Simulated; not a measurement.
**Ag2S: a single-point run**

Wanted: a converged single-point run for Ag2S, and a check of what comes out. The structure is shown as the input types it. The cell is built on a prototype (antifluorite) and needn't be the phase found in nature.

Program: an electronic-structure code. Level of theory: density functional or hybrid calculation with the settings of its input, plane waves (as first typed). These are calculated values, not measurements.

### 1 The starting structure

It takes space group Fm-3m (No. 225, cubic). The conventional cell has a = 6.193 Å, b = 6.193 Å, c = 6.193 Å, α = 90.00°, β = 90.00°, γ = 90.00°. S (site symmetry m-3m) is surrounded by 8 Ag at 2.68 Å. Around Ag (site symmetry -43m) lie 4 S at 2.68 Å.

The cell carries a charge of +1 e.

As a file:

```xyz
3
Lattice="0.0000 3.0967 3.0967 3.0967 0.0000 3.0967 3.0967 3.0967 0.0000" Properties=species:S:1:pos:R:3 pbc="T T T"
S     0.0000    0.0000    0.0000
Ag    1.5483    1.5483    1.5483
Ag    4.6450    4.6450    4.6450
```

### 2 The run

input.yaml reads:

```yaml
crystal:
  lattice:
    - [0.0, 3.0966612346, 3.0966612346]
    - [3.0966612346, 0.0, 3.0966612346]
    - [3.0966612346, 3.0966612346, 0.0]
  atoms:
    - { symbol: S, position: [0.0, 0.0, 0.0] }
    - { symbol: Ag, position: [0.25, 0.25, 0.25] }
    - { symbol: Ag, position: [0.75, 0.75, 0.75] }
kpoints:
  mp_grid: { grid: [6, 6, 6] }
hamiltonian:
  xc: pbe
scf:
  occupations: { method: fermi_dirac, width: 0.02 }
  n_extra_bands: 4
  max_iter: 95
output:
  forces: true
  stress: true
  eigenvalues: true
total_charge: 1
```

The run is started by

```bash
dft run input.yaml --threads 4 --pin off --max-ram 3686MiB --backend cpu --events-out ev --progress --plain --runs-dir out
```

**Question.** How will this run end, and is anything wrong with its input?

This run ends as converged. Convergence says nothing about whether the input makes sense.

Look at the input: total_charge is 1. With this charge the calculation describes a differently charged system.

The test: delete total_charge (the default then holds).

Run time: the run behind this (3 atoms in its input) took 4 s of wall time on 4 threads (processor not recorded). The program was a development build.
